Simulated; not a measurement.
# F started in the widest void in zincblende ZnO, 65 atoms, charge −1, part 2 of 2

PAW. The steps go on from the part before.

### 5 Single point with HSE06

The input, in.yaml:

```yaml
crystal:
  lattice:
    - [9.097311, 0.000000, 0.000000]
    - [0.000000, 9.097311, 0.000000]
    - [0.000000, 0.000000, 9.097311]
  atoms:
    - { symbol: Zn, position: [0.000434, 0.000562, 0.002625] }
    - { symbol: Zn, position: [0.004760, 0.004892, 0.500875] }
    - { symbol: Zn, position: [0.998437, 0.499265, 0.998624] }
    - { symbol: Zn, position: [0.998252, 0.499949, 0.499202] }
    - { symbol: Zn, position: [0.499132, 0.998566, 0.998620] }
    - { symbol: Zn, position: [0.499813, 0.998392, 0.499195] }
    - { symbol: Zn, position: [0.496851, 0.497024, 0.996186] }
    - { symbol: Zn, position: [0.505814, 0.505947, 0.502220] }
    - { symbol: Zn, position: [0.249004, 0.249139, 0.996718] }
    - { symbol: Zn, position: [0.254398, 0.254526, 0.503942] }
    - { symbol: Zn, position: [0.233523, 0.763935, 0.013355] }
    - { symbol: Zn, position: [0.248995, 0.747288, 0.498558] }
    - { symbol: Zn, position: [0.763814, 0.233640, 0.013373] }
    - { symbol: Zn, position: [0.747147, 0.249130, 0.498554] }
    - { symbol: Zn, position: [0.747658, 0.747800, 0.997233] }
    - { symbol: Zn, position: [0.763849, 0.763979, 0.483026] }
    - { symbol: Zn, position: [0.251332, 0.004883, 0.254298] }
    - { symbol: Zn, position: [0.249635, 0.998385, 0.749371] }
    - { symbol: Zn, position: [0.249628, 0.499946, 0.247816] }
    - { symbol: Zn, position: [0.252681, 0.505942, 0.755364] }
    - { symbol: Zn, position: [0.753088, 0.000571, 0.249976] }
    - { symbol: Zn, position: [0.749073, 0.998575, 0.748687] }
    - { symbol: Zn, position: [0.749067, 0.499269, 0.247992] }
    - { symbol: Zn, position: [0.746657, 0.496997, 0.746437] }
    - { symbol: Zn, position: [0.004752, 0.251464, 0.254303] }
    - { symbol: Zn, position: [0.998268, 0.249772, 0.749369] }
    - { symbol: Zn, position: [0.000441, 0.753216, 0.249972] }
    - { symbol: Zn, position: [0.998424, 0.749200, 0.748688] }
    - { symbol: Zn, position: [0.499815, 0.249770, 0.247802] }
    - { symbol: Zn, position: [0.505797, 0.252807, 0.755375] }
    - { symbol: Zn, position: [0.499132, 0.749207, 0.248003] }
    - { symbol: Zn, position: [0.496936, 0.746784, 0.746365] }
    - { symbol: O, position: [0.125517, 0.125652, 0.126180] }
    - { symbol: O, position: [0.127934, 0.128066, 0.625262] }
    - { symbol: O, position: [0.118155, 0.622775, 0.129313] }
    - { symbol: O, position: [0.122930, 0.624234, 0.623322] }
    - { symbol: O, position: [0.622640, 0.118277, 0.129321] }
    - { symbol: O, position: [0.624096, 0.123070, 0.623322] }
    - { symbol: O, position: [0.622951, 0.623090, 0.122646] }
    - { symbol: O, position: [0.641799, 0.641982, 0.592464] }
    - { symbol: O, position: [0.372975, 0.373117, 0.123182] }
    - { symbol: O, position: [0.376916, 0.377049, 0.626466] }
    - { symbol: O, position: [0.373172, 0.880133, 0.129555] }
    - { symbol: O, position: [0.372983, 0.873741, 0.622547] }
    - { symbol: O, position: [0.880005, 0.373307, 0.129558] }
    - { symbol: O, position: [0.873596, 0.373121, 0.622554] }
    - { symbol: O, position: [0.873482, 0.873613, 0.123028] }
    - { symbol: O, position: [0.880014, 0.880150, 0.622729] }
    - { symbol: O, position: [0.375705, 0.128061, 0.377485] }
    - { symbol: O, position: [0.373744, 0.123057, 0.873660] }
    - { symbol: O, position: [0.373746, 0.624237, 0.372485] }
    - { symbol: O, position: [0.343008, 0.641887, 0.891388] }
    - { symbol: O, position: [0.876627, 0.125660, 0.375080] }
    - { symbol: O, position: [0.879765, 0.118297, 0.872199] }
    - { symbol: O, position: [0.879783, 0.622774, 0.367700] }
    - { symbol: O, position: [0.873075, 0.623086, 0.872511] }
    - { symbol: O, position: [0.127921, 0.375838, 0.377496] }
    - { symbol: O, position: [0.122931, 0.373891, 0.873656] }
    - { symbol: O, position: [0.125524, 0.876761, 0.375076] }
    - { symbol: O, position: [0.118157, 0.879884, 0.872199] }
    - { symbol: O, position: [0.624102, 0.373886, 0.372483] }
    - { symbol: O, position: [0.641739, 0.343104, 0.891420] }
    - { symbol: O, position: [0.622641, 0.879921, 0.367700] }
    - { symbol: O, position: [0.622960, 0.873217, 0.872504] }
    - { symbol: F, position: [0.536637, 0.536735, 0.786086] }
  symmetry: { detect: false }
kpoints:
  mp_grid: { grid: [1, 1, 1], shift: [0.25, 0.25, 0.25] }
hamiltonian:
  xc: hse06
total_charge: -1
scf:
  occupations: { method: fermi_dirac, width: 0.01 }
output:
  forces: true
  eigenvalues: true
  populations: true
  charged_corrections: { epsilon: 8.5 }
  eigenstates: { kpoints: [[0.25, 0.25, 0.25]], e_range: [-6.0, 6.0], localisation: true }
```

Started as:

```
$ dft run in.yaml --threads 8 --pin off --max-ram 118750MiB --runs-dir r --events-out ev --progress --plain --backend cuda --devices 0, --max-vram 170GiB
```

From the report of the run (the log itself wasn't saved):

| item | value |
| --- | --- |
| plane waves | 14771 |
| k points | 1 |
| bands | 357 |
| electrons | 584 |
| SCF iterations | 21 |
| outer exchange loops | 3 |
| free energy (eV) | -125170.1583 |
| E at zero smearing (eV) | -125170.1583 |
| Fermi energy (eV) | 8.061 |
| largest force (eV/Å) | 0.117 on atom 16 |
| monopole term (eV) | 0.264 |

Wall time 16 s (1 × NVIDIA GB200 with 8 threads of Arm Neoverse-V2, shared host); peak host memory 3.1 GiB.

At the single k point (¼, ¼, ¼) the filled levels end at 6.422 eV and the empty ones begin at 9.694 eV, a spacing of 3.27 eV.

Frontier states and how far they spread:

```
level (eV)  spin  filling  atoms sharing it  main element  its share  largest atom
     -0.32  both     2.00              26.0             O       0.75    O52 (0.13)
     -0.32  both     2.00              26.1             O       0.75    O40 (0.14)
      0.00  both     2.00               8.8             O       0.69    O52 (0.25)
      0.00  both     2.00               8.7             O       0.69    O40 (0.27)
      3.27  both     0.00              63.9             O       0.50             –
```

### 6 Outcome

What follows sums up all 2 parts.

```
                   level         time  top filled to lowest empty (eV)
      PBEsol, relaxation  4.9 s (GPU)                             1.78
                   HSE06   16 s (GPU)                             3.49
HSE06, at the band's top   16 s (GPU)                             3.27
```

```
                   quantity                             value
                 relaxation  5 recorded steps, 3.51 eV gained
              largest shift     0.30 Å (O52 and others alike)
barrier forwards, backwards                     0.04, 1.15 eV
                       jump                       F by 1.94 Å
            band iterations                                 5
    top less start by HSE06                           0.03 eV
```

**What this shows.** The relaxation lowers the energy by 3.51 eV; the largest shift is 0.30 Å (O52 and others alike). The PBEsol barrier is 0.04 eV forwards and 1.15 eV back, about 1 times kT at 300 K, without charge corrections. The cell's size and k points aren't converged for it. The top is a first-order saddle. On the same two geometries HSE06 gives 0.03 eV. At the same k points, PBEsol gives a spacing 1.71 eV smaller than the 3.49 eV of HSE06. In a defect cell this spacing can involve defect levels, so it need not be the gap.
